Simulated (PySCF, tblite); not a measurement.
# C₃H₈OSeSi₂: geometry, infrared bands and NMR shifts

Wanted: the infrared bands and NMR shifts of C₃H₈OSeSi₂ (`C#C[SiH2][Se][SiH2]OC`), by calculation.

The runs use tblite 0.8.0 and PySCF 2.14.0, with density-fitted response routines of our own; the level of theory stands in each step. All values are computed, except where a source is named. Atoms are numbered from 0 throughout.

### 1 The starting structure

15 atoms, charge 0, multiplicity 1; geometry from: force field or distance geometry start.

Bonds of the start (Å): C0–C1 1.20, C1–Si2 1.82, Si2–Se3 2.30, Se3–Si4 2.29, Si4–O5 1.73, O5–C6 1.41, C0–H7 1.07, Si2–H8 1.47, Si2–H9 1.46, Si4–H10 1.48, Si4–H11 1.47, C6–H12 1.10, C6–H13 1.11, C6–H14 1.12.

### 2 Optimising the geometry with GFN2-xTB

Job settings and geometry (Å):

```
{"job": {"kind": "relax", "xc": "GFN2-xTB", "basis": "xTB"}, "charge": 0, "multiplicity": 1}
C      2.191300     1.630700     0.444200
C      2.040900     0.448700     0.298500
Si     1.841200    -1.350500     0.103700
Se     0.133300    -1.741800    -1.379400
Si    -1.436500    -1.146600     0.184300
O     -1.186600     0.487600     0.692200
C     -1.528700     1.358400    -0.359100
H      2.307500     2.682900     0.569300
H      1.532000    -1.967600     1.400800
H      3.073100    -1.922400    -0.425200
H     -2.782800    -1.294400    -0.404100
H     -1.330800    -2.041800     1.340900
H     -0.887200     1.198100    -1.236900
H     -2.601600     1.259700    -0.626100
H     -1.369500     2.407200    -0.013500
```

The run is started by

```bash
> OMP_NUM_THREADS=1 python probes_run.py task.json out
```

This one command runs all jobs of the session in turn.

The program printed:

```text
step      E/eV     max force
  0    -577.16716    2.530
  1    -577.29722    1.551
  2    -577.33259    2.418
  3    -577.35698    1.991
  4    -577.38493    0.490
  5    -577.40057    0.360
  6    -577.43152    0.821
  7    -577.45500    0.703
  8    -577.47678    0.517
  9    -577.49365    0.413
 10    -577.50604    0.396
 11    -577.51383    0.282
 12    -577.52086    0.257
 13    -577.52964    0.305
 14    -577.54143    0.420
 15    -577.55440    0.398
 16    -577.56319    0.184
 17    -577.56739    0.161
 18    -577.57126    0.234
 19    -577.57573    0.251
 20    -577.58022    0.215
 21    -577.58453    0.232
 22    -577.58841    0.199
 23    -577.59131    0.154
 24    -577.59342    0.136
 25    -577.59517    0.087
 26    -577.59634    0.090
 27    -577.59699    0.083
 28    -577.59752    0.054
 29    -577.59818    0.057
 30    -577.59889    0.057
 31    -577.59946    0.067
 32    -577.59987    0.065
 33    -577.60025    0.046
 34    -577.60070    0.065
 35    -577.60117    0.065
 36    -577.60154    0.055
 37    -577.60177    0.042
 38    -577.60194    0.035
 39    -577.60214    0.031
 40    -577.60242    0.044
 41    -577.60268    0.049
 42    -577.60287    0.034
 43    -577.60300    0.030
 44    -577.60314    0.041
 45    -577.60332    0.055
 46    -577.60357    0.054
 47    -577.60381    0.039
 48    -577.60399    0.034
 49    -577.60412    0.031
 50    -577.60425    0.029
 51    -577.60436    0.025
 52    -577.60441    0.016
 53    -577.60445    0.013
 54    -577.60449    0.022
 55    -577.60455    0.026
 56    -577.60462    0.030
 57    -577.60469    0.030
 58    -577.60477    0.023
 59    -577.60489    0.032
 60    -577.60504    0.037
 61    -577.60518    0.029
 62    -577.60528    0.024
 63    -577.60537    0.023
 64    -577.60549    0.033
 65    -577.60568    0.042
 66    -577.60588    0.036
 67    -577.60600    0.023
 68    -577.60607    0.017
 69    -577.60611    0.020
 70    -577.60616    0.016
 71    -577.60621    0.017
 72    -577.60626    0.016
 73    -577.60632    0.015
 74    -577.60636    0.015
 75    -577.60639    0.011
 76    -577.60641    0.011
 77    -577.60642    0.010
```

Along the way: (not every step is listed)

```
step  energy from step 0 (eV)  largest force (eV/Å)
   0                   0.0000                2.5298
   1                  -0.1301                1.5511
   2                  -0.1654                2.4177
   3                  -0.1898                1.9913
   4                  -0.2178                0.4895
   5                  -0.2334                0.3604
   6                  -0.2644                0.8213
   7                  -0.2878                0.7029
   8                  -0.3096                0.5173
  14                  -0.3743                0.4204
  20                  -0.4131                0.2149
  26                  -0.4292                0.0902
  32                  -0.4327                0.0646
  38                  -0.4348                0.0349
  44                  -0.4360                0.0413
  50                  -0.4371                0.0290
  56                  -0.4375                0.0301
  62                  -0.4381                0.0238
  68                  -0.4389                0.0172
  72                  -0.4391                0.0162
  73                  -0.4392                0.0153
  74                  -0.4392                0.0153
  75                  -0.4392                0.0111
  76                  -0.4393                0.0111
  77                  -0.4393                0.0102
```

Distances of close pairs at the start and the end, largest changes first:

```
   bond  before (Å)  after (Å)  change (Å)
 Si4–O5       1.729      1.613      -0.117
 C1–Si2       1.821      1.849      +0.028
 C6–H14       1.116      1.090      -0.026
Si4–H10       1.477      1.457      -0.020
 C6–H13       1.110      1.092      -0.018
Si4–H11       1.466      1.449      -0.017
  C0–H7       1.066      1.053      -0.013
  O5–C6       1.407      1.396      -0.012
```

The next job starts from the end point, and lists it.

### 3 Infrared spectrum with GFN2-xTB

Job settings and geometry (Å):

```
{"job": {"kind": "ir", "xc": "GFN2-xTB", "basis": "xTB"}, "charge": 0, "multiplicity": 1}
C      2.170360     1.678728     0.446903
C      2.093977     0.484446     0.326899
Si     1.920699    -1.342093     0.097064
Se     0.082263    -1.809752    -1.208652
Si    -1.629278    -1.247545     0.203963
O     -1.607165     0.332365     0.527268
C     -1.481846     1.406512    -0.354867
H      2.250581     2.722176     0.559728
H      1.721068    -1.973063     1.400866
H      3.047477    -1.853390    -0.674973
H     -2.807994    -1.694613    -0.525642
H     -1.425074    -1.782330     1.535221
H     -0.742420     1.188251    -1.130689
H     -2.441543     1.622456    -0.829830
H     -1.155519     2.275844     0.216274
```

The program printed:

```text
mode    cm-1     km/mol
  1      14.4      0.24
  2      39.0      1.11
  3      75.2      0.51
  4      83.3      1.61
  5      96.8      5.03
  6     111.3      0.07
  7     165.7      6.09
  8     205.6      2.38
  9     261.3      5.18
 10     279.2      8.61
 11     343.7     92.81
 12     353.9     29.34
 13     455.8     59.18
 14     502.0     57.59
 15     570.7      3.63
 16     608.8     35.94
 17     651.0     88.35
 18     678.7      7.02
 19     684.2     28.95
 20     699.1    557.15
 21     717.8    237.16
 22     726.8    213.80
 23     738.7    199.28
 24     792.5    296.32
 25    1130.9      1.49
 26    1135.7     57.21
 27    1166.3    132.27
 28    1418.6      3.60
 29    1474.9      0.86
 30    1478.9      3.62
 31    2202.1     37.74
 32    2255.1    206.79
 33    2291.8    269.62
 34    2304.4    162.94
 35    2374.2    251.64
 36    2943.9     26.62
 37    2963.7     30.73
 38    2998.2     17.97
 39    3352.9      0.06
```

Hardware: 1 thread of Arm Neoverse V2, shared host.

The strongest bands and the atoms that carry them (share of the mass-weighted mode):

```
cm⁻¹  km/mol                                atoms
 699   557.1  H9 20 %, H7 18 %, Si2 18 %, H8 17 %
 718   237.2                   H10 50 %, H11 22 %
 727   213.8           H8 41 %, H9 39 %, Si2 13 %
 739   199.3                   H10 45 %, H11 42 %
 792   296.3           Si4 39 %, O5 24 %, C6 16 %
2255   206.8                              H8 96 %
2292   269.6                              H9 90 %
2374   251.6                             H11 96 %
```

### 4 NMR shieldings: PBE0/pcSseg-1

Settings changed since step 3:

```diff
@@ -1,2 +1,2 @@
-{"job": {"kind": "ir", "xc": "GFN2-xTB", "basis": "xTB"}, "charge": 0, "multiplicity": 1}
+{"job": {"kind": "nmr", "xc": "PBE0", "basis": "pcSseg-1"}, "charge": 0, "multiplicity": 1}
 C      2.170360     1.678728     0.446903
```

Method: GIAO PBE0/pcSseg-1 NMR shielding, non-relativistic, gas phase.

The program printed:

```text
coarse grid: 60656 points
cycle   1  E = -3173.7422125298  dE = -3.141e-01  |g| = 9.582e-01  |ddm| = 3.727e+00
cycle   2  E = -3173.6095365389  dE =  1.327e-01  |g| = 1.158e+00  |ddm| = 1.651e+00
cycle   3  E = -3173.8396383395  dE = -2.301e-01  |g| = 2.790e-01  |ddm| = 1.214e+00
cycle   4  E = -3173.8529918848  dE = -1.335e-02  |g| = 5.026e-02  |ddm| = 2.336e-01
cycle   5  E = -3173.8534127300  dE = -4.208e-04  |g| = 3.247e-02  |ddm| = 7.739e-02
cycle   6  E = -3173.8536497248  dE = -2.370e-04  |g| = 1.180e-02  |ddm| = 2.837e-02
cycle   7  E = -3173.8536840380  dE = -3.431e-05  |g| = 1.981e-03  |ddm| = 9.472e-03
cycle   8  E = -3173.8536846666  dE = -6.286e-07  |g| = 3.675e-04  |ddm| = 1.812e-03
final grid: 124736 points
cycle   9  E = -3173.8537016443  dE = -2.401e-08  |g| = 5.120e-04  |ddm| = 1.752e-03
cycle  10  E = -3173.8537015706  dE =  7.375e-08  |g| = 7.808e-04  |ddm| = 1.244e-03
cycle  11  E = -3173.8537016905  dE = -1.199e-07  |g| = 1.780e-04  |ddm| = 6.843e-04
cycle  12  E = -3173.8537016983  dE = -7.877e-09  |g| = 1.264e-05  |ddm| = 1.382e-04
cycle  13  E = -3173.8537016984  dE = -3.229e-11  |g| = 3.274e-06  |ddm| = 1.580e-05
converged SCF energy = -3173.8537016984

GIAO shielding tensors (ppm)
atom      isotropic    diamagn.    paramagn.     s11        s22        s33       span
  0 C       80.736     261.471    -180.736     -0.025      3.735    238.497    238.522
  1 C       98.776     262.080    -163.303     -2.664     10.423    288.571    291.235
  2 Si     405.263     879.812    -474.549    369.156    401.506    445.128     75.972
  3 Se    2215.654    3006.831    -791.177   1985.959   2257.867   2403.136    417.178
  4 Si     360.900     880.699    -519.799    294.831    359.774    428.094    133.264
  5 O      311.532     398.674     -87.143    235.074    326.806    372.715    137.640
  6 C      134.495     246.012    -111.517    107.193    115.857    180.434     73.241
  7 H       29.501      33.639      -4.138     24.112     25.194     39.197     15.085
  8 H       26.449      28.524      -2.075     22.035     24.722     32.588     10.553
  9 H       26.582      27.095      -0.513     21.880     24.805     33.059     11.179
 10 H       26.015      28.799      -2.785     20.936     24.402     32.706     11.770
 11 H       26.187      30.132      -3.946     21.698     24.666     32.196     10.498
 12 H       27.406      32.809      -5.403     23.198     27.837     31.184      7.986
 13 H       28.146      29.058      -0.912     23.681     25.658     35.099     11.418
 14 H       27.893      31.174      -3.281     24.434     25.298     33.947      9.514
```

Wall time 38 s (1 thread of Arm Neoverse V2, shared host); peak memory 0.86 GiB.

The references, computed at this level on geometries of the same kind, shield at (ppm): 1H TMS 31.72, 13C TMS 186.9, 29Si TMS 349.2, 17O H2O 336.1, 77Se Me2Se 1758. Their shielding less the atom's gives the shift. The references are single molecules in the gas phase, so shifts against H2O, NH3, PH3, H3PO4 or CFCl3 are not on the usual liquid scales and can be off by tens of ppm. Atoms listed in one row are averaged.

```
        atoms                              environment  σ (ppm)  δ (ppm)
           C0                   terminal alkyne carbon     80.7    106.2
           C1                            alkyne carbon     98.8     88.1
           C6                methyl carbon bonded to O    134.5     52.4
     H10, H11    hydrogen on a silicon bonded to O, Se    26.10     5.62
       H8, H9    hydrogen on a silicon bonded to C, Se    26.52     5.20
H12, H13, H14  hydrogen on a methyl carbon bonded to O    27.81     3.90
           H7     hydrogen on a terminal alkyne carbon    29.50     2.22
          Si4             silicon bonded to O, Se, 2 H    360.9    -11.7
          Si2             silicon bonded to C, Se, 2 H    405.3    -56.1
          Se3                  selenium bonded to 2 Si     2216     -457
           O5                   oxygen bonded to C, Si    311.5     24.5
```

The run also stored atomic charges by several schemes (e):

```
atoms  Mulliken    IAO  Hirshfeld  ESP fit
   C0     -0.18  -0.18      -0.07    -0.42
   C1     -0.17  -0.33      -0.15    -0.01
  Si2      0.69   0.66       0.33     0.23
  Se3     -0.65  -0.37      -0.14    -0.28
  Si4      0.86   0.88       0.36     0.36
   O5     -0.62  -0.63      -0.22    -0.29
   C6     -0.01  -0.20      -0.04    -0.17
```

Mayer bond orders: C0–C1 2.55, C1–Si2 0.91, Si2–Se3 0.93, Se3–Si4 0.90, Si4–O5 1.01, O5–C6 0.88.

Orbitals, density, ELF and potential are computed afterwards from the orbital file.

Frontier orbitals at PBE0/pcSseg-1, with the share of their density that lies nearest to each atom:

```
orbital  energy (eV)                                     lies on
   HOMO        -7.11                                    Se3 80 %
   LUMO        -0.70  Si2 19 %; C0, C1 about 18 % each; Se3 17 %
```

ELF in a plane through or near 6 of the atoms.

Ten even steps from ' ' (0.00) to '@' (1.00):
```
                                                        
                                                        
                                                        
              ::%%@@@@==                                
            ..++@@@@@@%%..      ++**--                  
          ..--++%%@@@@**..    ##@@@@%%..                
        ..--++**==----**--    ##@@@@%%----==::          
        ..==**%%%%**%%##==    --##**++##@@@@##..        
        ..==**##--++**##==    ..==----******++          
          ..++####==##**..    ::**##**::                
            ::======++--..    --##%%##==..              
        ..----..==%%  ----::--::  ....--....            
        ::====--......++==--**::**%%..@@@@@@%%--        
          ..::--++++==----==++++    **@@@@@@@@++        
              ..::..  ..----::::..::##@@@@@@%%::        
                        ::--..      ..==**++..          
                                                        
                                                        
                                                        
                                                        
```
The map spans 11.6 Å across and 11.2 Å up, centred on the molecule. Atoms in the plane (x, y in Å): C0 (-2.0, 1.9), C1 (-2.0, 0.8), Si2 (-2.1, -1.1), Si4 (1.4, -1.5), C6 (1.7, 1.2), H14 (1.4, 2.1).

On the surface of density 0.002 e/bohr³ the electrostatic potential runs from -1.17 V near O5 to 1.58 V near H7.

### 5 Outcome

| quantity | value |
| --- | --- |
| strongest single infrared mode (GFN2-xTB) | 699 cm⁻¹, 557 km/mol |
| zero-point energy (GFN2-xTB) | 59.1 kcal/mol |
| 13C shifts against TMS (PBE0/pcSseg-1) | 106.2, 88.1, 52.4 ppm |
| 1H shifts against TMS (PBE0/pcSseg-1, means over atoms taken as alike) | 5.62, 5.20, 3.90, 2.22 ppm |
| 29Si shifts against TMS (PBE0/pcSseg-1) | -11.7, -56.1 ppm |
| 77Se shifts against Me2Se (PBE0/pcSseg-1) | -457 ppm |
| 17O shifts against H2O (PBE0/pcSseg-1) | 24.5 ppm |
| surface potential, least and greatest | -1.17 V and 1.58 V |

**Reading.** Over 77 steps the energy fell by 0.439 eV; of the close pairs, Si4–O5 changed most, 1.729 to 1.613 Å. No mode is imaginary among the 39: a minimum at this level. The strongest single mode, at 699 cm⁻¹, has its largest shares on H9, H7, Si2 and H8 (the list is cut at 4 atoms). GFN2-xTB is a fitted tight-binding method: band positions and strengths are rough. Its intensities can rank the bands wrongly. At PBE0/pcSseg-1: Shielding is most anisotropic at Se3 (span 417 ppm, paramagnetic term -791 ppm). At PBE0/pcSseg-1, counted by nearest atom on the grid, the HOMO lies on Se3 80 %, the LUMO on Si2 19 %; C0, C1 about 18 % each. Spin-orbit coupling is left out, which matters for shieldings and couplings at and beside the heavy atoms.
